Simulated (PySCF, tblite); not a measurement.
# C₄H₉B₂NS: geometry, infrared bands and NMR shifts

Aim: predict the infrared bands and NMR shifts of C₄H₉B₂NS (`BNB(CC#C)SC`).

Programs: tblite 0.8.0 and PySCF 2.14.0, with density-fitted response routines of our own. Each step states its level of theory. These are calculated values for one molecule in the gas phase, unless marked as measured. Atoms are numbered from 0 throughout.

## Step 1: The molecule as given

17 atoms, charge 0, multiplicity 1; geometry from: force field or distance geometry start.

Bonds of the start (Å): B0–N1 1.53, N1–B2 1.53, B2–C3 1.56, C3–C4 1.46, C4–C5 1.21, B2–S6 1.89, S6–C7 1.82, B0–H8 1.18, B0–H9 1.18, N1–H10 1.04, C3–H11 1.11, C3–H12 1.12, C5–H13 1.08, C7–H14 1.12, C7–H15 1.12, C7–H16 1.09.

## Step 2: Optimising the geometry with GFN2-xTB

Job settings and geometry (Å):

```
{"job": {"kind": "relax", "xc": "GFN2-xTB", "basis": "xTB"}, "charge": 0, "multiplicity": 1}
B      1.079600     2.487900    -0.246800
N     -0.218500     1.789300    -0.652900
B     -0.090300     0.276600    -0.458300
C      0.504900    -0.318800     0.856200
C      1.810600    -0.902800     0.544700
C      2.889900    -1.371400     0.284200
S     -1.391600    -0.762700    -1.359500
C     -2.529900    -1.530900    -0.168800
H      1.109600     3.651900    -0.466400
H      1.779400     2.075500     0.604100
H     -1.061500     2.173400    -0.172500
H     -0.147900    -1.088600     1.315900
H      0.635500     0.472100     1.633300
H      3.858900    -1.785100     0.062800
H     -2.612200    -2.598000    -0.486500
H     -3.544100    -1.057200    -0.174100
H     -2.079500    -1.499300     0.823100
```

Command:

```console
$ OMP_NUM_THREADS=1 python probes_run.py task.json out
```

This one command runs all jobs of the session in turn.

Output:

```text
step      E/eV     max force
  0    -590.45348    3.234
  1    -590.88076    2.035
  2    -591.22706    3.443
  3    -591.25481    7.094
  4    -591.55373    1.690
  5    -591.74340    1.316
  6    -591.92344    2.201
  7    -592.04945    1.664
  8    -592.23074    0.606
  9    -592.27077    0.566
 10    -592.30695    0.631
 11    -592.32317    1.231
 12    -592.35267    0.499
 13    -592.38019    0.503
 14    -592.40730    0.562
 15    -592.43024    0.460
 16    -592.44843    0.325
 17    -592.46069    0.346
 18    -592.47276    0.404
 19    -592.48478    0.294
 20    -592.49665    0.293
 21    -592.50997    0.309
 22    -592.52600    0.384
 23    -592.54452    0.387
 24    -592.56432    0.357
 25    -592.58311    0.329
 26    -592.59817    0.256
 27    -592.60897    0.221
 28    -592.61717    0.177
 29    -592.62408    0.181
 30    -592.63004    0.182
 31    -592.63534    0.168
 32    -592.64027    0.166
 33    -592.64474    0.160
 34    -592.64853    0.195
 35    -592.65239    0.205
 36    -592.65695    0.199
 37    -592.66578    0.232
 38    -592.67425    0.251
 39    -592.68590    0.290
 40    -592.69503    0.323
 41    -592.70181    0.204
 42    -592.70578    0.155
 43    -592.70893    0.119
 44    -592.71172    0.173
 45    -592.71334    0.113
 46    -592.71497    0.086
 47    -592.71617    0.074
 48    -592.71708    0.072
 49    -592.71791    0.067
 50    -592.71865    0.074
 51    -592.71927    0.071
 52    -592.71985    0.068
 53    -592.72052    0.072
 54    -592.72134    0.078
 55    -592.72231    0.086
 56    -592.72327    0.071
 57    -592.72414    0.071
 58    -592.72495    0.064
 59    -592.72591    0.071
 60    -592.72716    0.083
 61    -592.72863    0.086
 62    -592.73008    0.102
 63    -592.73168    0.114
 64    -592.73359    0.158
 65    -592.73646    0.139
 66    -592.73905    0.117
 67    -592.74083    0.089
 68    -592.74181    0.107
 69    -592.74331    0.092
 70    -592.74579    0.111
 71    -592.74802    0.078
 72    -592.74952    0.079
 73    -592.74952    0.185
 74    -592.75097    0.127
 75    -592.75166    0.059
 76    -592.75280    0.055
 77    -592.75413    0.071
 78    -592.75489    0.083
 79    -592.75611    0.100
 80    -592.75707    0.097
 81    -592.75785    0.079
 82    -592.75860    0.072
 83    -592.75956    0.077
 84    -592.76102    0.101
 85    -592.76265    0.119
 86    -592.76404    0.112
 87    -592.76536    0.107
 88    -592.76721    0.117
 89    -592.76987    0.107
 90    -592.77236    0.079
 91    -592.77300    0.148
 92    -592.77313    0.143
 93    -592.77438    0.041
 94    -592.77456    0.033
 95    -592.77519    0.028
 96    -592.77541    0.039
 97    -592.77573    0.038
 98    -592.77588    0.029
 99    -592.77604    0.028
100    -592.77617    0.027
101    -592.77630    0.034
102    -592.77640    0.023
103    -592.77648    0.027
104    -592.77657    0.030
105    -592.77673    0.043
106    -592.77704    0.091
107    -592.77746    0.071
108    -592.77787    0.138
109    -592.77822    0.046
110    -592.77856    0.062
111    -592.77884    0.072
112    -592.77926    0.078
113    -592.77953    0.035
114    -592.77970    0.027
115    -592.77985    0.043
116    -592.78005    0.055
117    -592.78024    0.044
118    -592.78036    0.019
119    -592.78045    0.028
120    -592.78057    0.042
121    -592.78082    0.069
122    -592.78132    0.104
123    -592.78214    0.127
124    -592.78315    0.110
125    -592.78427    0.072
126    -592.78525    0.076
127    -592.78611    0.079
128    -592.78489    0.232
129    -592.78757    0.129
130    -592.78813    0.057
131    -592.78619    0.276
132    -592.78896    0.046
133    -592.78932    0.054
134    -592.78940    0.247
135    -592.79030    0.057
136    -592.79080    0.063
137    -592.79287    0.187
138    -592.79507    0.098
139    -592.79779    0.094
140    -592.79930    0.100
141    -592.80083    0.106
142    -592.80199    0.122
143    -592.80251    0.154
144    -592.80444    0.094
145    -592.80511    0.064
146    -592.80601    0.075
147    -592.80669    0.067
148    -592.80777    0.111
149    -592.80835    0.151
150    -592.80902    0.062
151    -592.81005    0.116
152    -592.81067    0.145
153    -592.81132    0.080
154    -592.81187    0.056
155    -592.81236    0.069
156    -592.81290    0.069
157    -592.81361    0.072
158    -592.81418    0.050
159    -592.81468    0.063
160    -592.81498    0.101
161    -592.81523    0.040
162    -592.81542    0.035
163    -592.81563    0.043
164    -592.81581    0.042
165    -592.81611    0.047
166    -592.81640    0.066
167    -592.81674    0.081
168    -592.81712    0.105
169    -592.81757    0.125
170    -592.81802    0.126
171    -592.81842    0.098
172    -592.81876    0.068
173    -592.81906    0.054
174    -592.81934    0.053
175    -592.81959    0.050
176    -592.81980    0.036
177    -592.82001    0.033
178    -592.82024    0.033
179    -592.82039    0.023
180    -592.82048    0.027
181    -592.82052    0.029
182    -592.82056    0.035
183    -592.82062    0.037
184    -592.82070    0.034
185    -592.82080    0.026
186    -592.82092    0.022
187    -592.82108    0.033
188    -592.82128    0.039
189    -592.82151    0.034
190    -592.82169    0.028
191    -592.82180    0.019
192    -592.82184    0.012
193    -592.82186    0.009
```

Relaxation path: (not every step is listed)

```csv
step,energy from step 0 (eV),largest force (eV/Å)
0,0.0000,3.2339
1,-0.4273,2.0348
2,-0.7736,3.4428
3,-0.8013,7.0941
4,-1.1002,1.6896
5,-1.2899,1.3158
6,-1.4700,2.2006
7,-1.5960,1.6635
8,-1.7773,0.6063
26,-2.1447,0.2564
44,-2.2582,0.1728
62,-2.2766,0.1025
80,-2.3036,0.0974
98,-2.3224,0.0285
116,-2.3266,0.0550
134,-2.3359,0.2469
152,-2.3572,0.1453
170,-2.3645,0.1259
188,-2.3678,0.0386
189,-2.3680,0.0341
190,-2.3682,0.0277
191,-2.3683,0.0187
192,-2.3684,0.0119
193,-2.3684,0.0086
```

Distances of close pairs at the start and the end, largest changes first:

```csv
bond,before (Å),after (Å),change (Å)
B0–N1,1.529,1.404,-0.125
N1–B2,1.531,1.424,-0.107
B2–S6,1.894,1.799,-0.094
B2–C3,1.561,1.597,+0.036
C7–H15,1.119,1.085,-0.034
C7–H14,1.116,1.085,-0.031
N1–H10,1.044,1.013,-0.031
C5–H13,1.077,1.049,-0.028
```

The end geometry stands in the next job.

## Step 3: Harmonic vibrations with GFN2-xTB

Job settings and geometry (Å):

```
{"job": {"kind": "ir", "xc": "GFN2-xTB", "basis": "xTB"}, "charge": 0, "multiplicity": 1}
B      0.975641     2.862206    -0.001734
N     -0.035794     1.986426    -0.428077
B     -0.368767     0.658831    -0.035988
C      0.442567    -0.141966     1.081921
C      1.240774    -1.195015     0.482647
C      1.876550    -2.063676    -0.041390
S     -1.767609    -0.071231    -0.900704
C     -1.930240    -1.742739    -0.186941
H      1.053009     3.919190    -0.499778
H      1.718906     2.537002     0.840132
H     -0.635922     2.350195    -1.158246
H     -0.226282    -0.601453     1.817317
H      1.115089     0.522649     1.625948
H      2.452378    -2.824007    -0.477129
H     -0.974780    -2.254626    -0.242213
H     -2.674723    -2.264066    -0.779662
H     -2.267794    -1.665689     0.842373
```

Output:

```text
mode    cm-1     km/mol
  1      45.9      0.20
  2      78.1      0.41
  3     101.7      0.81
  4     125.8      8.06
  5     158.2      0.38
  6     177.8      3.96
  7     242.9      0.91
  8     277.2      0.14
  9     289.3      1.00
 10     306.4      0.15
 11     364.2      1.91
 12     381.8      1.10
 13     513.2     24.82
 14     585.6     10.25
 15     635.5     20.46
 16     664.5     40.25
 17     730.4      4.69
 18     800.2     17.85
 19     833.7     58.17
 20     854.9    157.37
 21     916.9      5.09
 22     943.3      2.03
 23     964.2     25.72
 24     982.8    102.32
 25    1007.4     46.92
 26    1104.6     44.80
 27    1129.5      3.81
 28    1221.5      8.57
 29    1240.7     91.22
 30    1282.7     31.36
 31    1317.5      7.53
 32    1387.4    682.90
 33    1440.1     10.78
 34    1453.4      6.80
 35    1458.8      7.89
 36    2289.8     36.31
 37    2626.7    179.40
 38    2658.8    158.06
 39    2936.2     28.25
 40    2993.1     15.75
 41    3029.4      7.58
 42    3042.4      3.32
 43    3060.0      2.49
 44    3399.8      3.99
 45    3404.1      2.61
```

The strongest bands and the atoms that carry them (share of the mass-weighted mode):

```csv
cm⁻¹,km/mol,atoms
834,58.2,"H10 76 %, N1 12 %"
855,157.4,"H8 37 %, H9 33 %, B0 27 %"
983,102.3,"B2 36 %, C3 20 %, H12 10 %"
1007,46.9,"C3 35 %, C5 15 %, B2 15 %, H11 14 %"
1241,91.2,"B2 23 %, H8 21 %, B0 15 %, H9 12 %"
1387,682.9,"N1 47 %, B0 20 %, H10 17 %"
2627,179.4,"H8 71 %, H9 25 %"
2659,158.1,"H9 67 %, H8 22 %, B0 11 %"
```

## Step 4: Shielding tensors: PBE0/pcSseg-1

The job, as its differences from that of step 3:

```diff
@@ -1,2 +1,2 @@
-{"job": {"kind": "ir", "xc": "GFN2-xTB", "basis": "xTB"}, "charge": 0, "multiplicity": 1}
+{"job": {"kind": "nmr", "xc": "PBE0", "basis": "pcSseg-1"}, "charge": 0, "multiplicity": 1}
 B      0.975641     2.862206    -0.001734
```

Method: GIAO PBE0/pcSseg-1 NMR shielding, non-relativistic, gas phase.

Output:

```text
coarse grid: 14784 points
cycle   1  E = -659.8951782386  dE =  8.679e-01  |g| = 4.511e-01  |ddm| = 3.781e+00
cycle   2  E = -659.9016975164  dE = -6.519e-03  |g| = 4.471e-01  |ddm| = 9.334e-01
cycle   3  E = -659.9468470438  dE = -4.515e-02  |g| = 9.345e-02  |ddm| = 3.918e-01
cycle   4  E = -659.9485475538  dE = -1.701e-03  |g| = 3.413e-02  |ddm| = 8.219e-02
cycle   5  E = -659.9487593016  dE = -2.117e-04  |g| = 1.652e-02  |ddm| = 3.305e-02
cycle   6  E = -659.9488205292  dE = -6.123e-05  |g| = 4.583e-03  |ddm| = 1.403e-02
cycle   7  E = -659.9488255178  dE = -4.989e-06  |g| = 1.144e-03  |ddm| = 4.479e-03
final grid: 138336 points
cycle   8  E = -659.9946966091  dE = -4.560e-05  |g| = 9.824e-03  |ddm| = 4.462e-02
cycle   9  E = -659.9946840341  dE =  1.258e-05  |g| = 1.226e-02  |ddm| = 1.872e-02
cycle  10  E = -659.9947198753  dE = -3.584e-05  |g| = 1.184e-03  |ddm| = 1.082e-02
cycle  11  E = -659.9947201804  dE = -3.050e-07  |g| = 4.029e-04  |ddm| = 1.133e-03
cycle  12  E = -659.9947202129  dE = -3.258e-08  |g| = 1.871e-04  |ddm| = 4.042e-04
cycle  13  E = -659.9947202211  dE = -8.132e-09  |g| = 5.231e-05  |ddm| = 1.574e-04
cycle  14  E = -659.9947202217  dE = -6.628e-10  |g| = 1.516e-05  |ddm| = 5.888e-05
converged SCF energy = -659.9947202217

GIAO shielding tensors (ppm)
atom      isotropic    diamagn.    paramagn.     s11        s22        s33       span
  0 B       56.264     194.263    -137.999     15.099     29.520    124.172    109.074
  1 N       89.874     319.808    -229.934    -58.963     98.860    229.725    288.688
  2 B       49.901     192.061    -142.161      2.512     44.729    102.461     99.948
  3 C      179.879     251.024     -71.145    162.951    176.325    200.362     37.411
  4 C      101.100     266.015    -164.915      1.953      8.238    293.109    291.156
  5 C      113.901     258.669    -144.768     37.046     43.143    261.515    224.469
  6 S      516.007    1059.756    -543.749    372.203    550.935    624.884    252.681
  7 C      171.298     252.206     -80.909    160.104    165.043    188.747     28.644
  8 H       26.494      28.359      -1.865     25.259     26.430     27.793      2.534
  9 H       26.247      30.565      -4.317     23.223     25.879     29.640      6.417
 10 H       24.772      30.203      -5.430     19.762     25.719     28.837      9.075
 11 H       29.643      29.763      -0.119     26.152     27.814     34.964      8.812
 12 H       28.831      29.355      -0.523     24.003     26.846     35.645     11.641
 13 H       30.536      34.983      -4.447     24.819     25.288     41.501     16.681
 14 H       28.242      31.661      -3.419     21.738     28.107     34.882     13.144
 15 H       29.612      29.179       0.433     24.078     27.081     37.678     13.601
 16 H       29.370      30.557      -1.187     24.891     26.804     36.415     11.524
```

It took 50 s on 1 thread of Arm Neoverse N1, shared host; peak memory 0.78 GiB.

Shifts follow as δ = σ(reference) − σ, with reference shieldings (ppm) from runs at the same level and on the same kind of geometry: 1H TMS 31.72, 13C TMS 186.9, 15N NH3 267.7, 11B BF3·OEt2 100.1, 33S CS2 504. The references are single molecules in the gas phase, so shifts against H2O, NH3, PH3, H3PO4 or CFCl3 are not on the usual liquid scales and can be off by tens of ppm. Atoms listed in one row are averaged.

```csv
atoms,environment,σ (ppm),δ (ppm),δ scaled to CDCl3
C4,alkyne carbon,101.1,85.8,81.9
C5,terminal alkyne carbon,113.9,73.0,69.4
C7,methyl carbon bonded to S,171.3,15.6,8.9
C3,propargylic sp3 CH2 bonded to B,179.9,7.0,5.0
H10,hydrogen on a nitrogen bonded to 2 B,24.77,6.94,–
"H8, H9",hydrogen on a boron bonded to N,26.37,5.35,–
"H14, H15, H16",hydrogen on a methyl carbon bonded to S,29.07,2.64,2.60
"H11, H12",hydrogen on a propargylic sp3 CH2 bonded to B,29.24,2.48,2.44
H13,hydrogen on a terminal alkyne carbon,30.54,1.18,1.22
B2,"boron bonded to C, N, S",49.9,50.2,–
B0,"boron bonded to N, 2 H",56.3,43.8,–
N1,"nitrogen bonded to 2 B, H",89.9,177.9,–
S6,"sulfur bonded to C, B",516,-12,–
```

The scaled column applies a straight-line fit of computed shieldings to shifts measured in CDCl3, with any fitted terms for Cl, Br or S neighbours (root-mean-square error 0.16 ppm for H, 1.9 ppm for C).

Charges from the same density, by scheme (e):

```csv
atoms,Mulliken,IAO,Hirshfeld,ESP fit
B0,0.14,0.04,0.14,0.36
N1,-0.50,-0.42,-0.21,-0.62
B2,0.55,0.17,0.16,0.49
C3,-0.31,-0.42,-0.12,-0.40
C4,0.11,-0.01,-0.03,0.14
C5,-0.42,-0.27,-0.13,-0.52
S6,-0.23,0.08,-0.04,-0.31
C7,-0.39,-0.50,-0.11,-0.20
```

Mayer bond orders: B0–N1 1.26, N1–B2 1.14, B2–C3 0.92, C3–C4 1.09, C4–C5 2.56, B2–S6 1.17, S6–C7 1.01.

## Step 5: What came out

| quantity | value |
| --- | --- |
| strongest single infrared mode (GFN2-xTB) | 1387 cm⁻¹, 683 km/mol |
| zero-point energy (GFN2-xTB) | 79.3 kcal/mol |
| 13C shifts against TMS (PBE0/pcSseg-1) | 85.8, 73.0, 15.6, 7.0 ppm |
| 1H shifts against TMS (PBE0/pcSseg-1, means over atoms taken as alike) | 6.94, 5.35, 2.64, 2.48, 1.18 ppm |
| 11B shifts against BF3·OEt2 (PBE0/pcSseg-1) | 50.2, 43.8 ppm |
| 15N shifts against NH3 (PBE0/pcSseg-1) | 177.9 ppm |
| 33S shifts against CS2 (PBE0/pcSseg-1) | -12 ppm |

In words: The optimisation took 193 steps and gained 2.368 eV; among the close pairs (by a distance rule), B0–N1 changed most, from 1.529 to 1.404 Å. All 45 modes are real, so the xTB geometry is a minimum. The strongest single mode, at 1387 cm⁻¹, has its largest shares on N1, B0 and H10 (the list is cut at 3 atoms). GFN2-xTB is a fitted tight-binding method: band positions and strengths are rough. Its intensities can rank the bands wrongly.
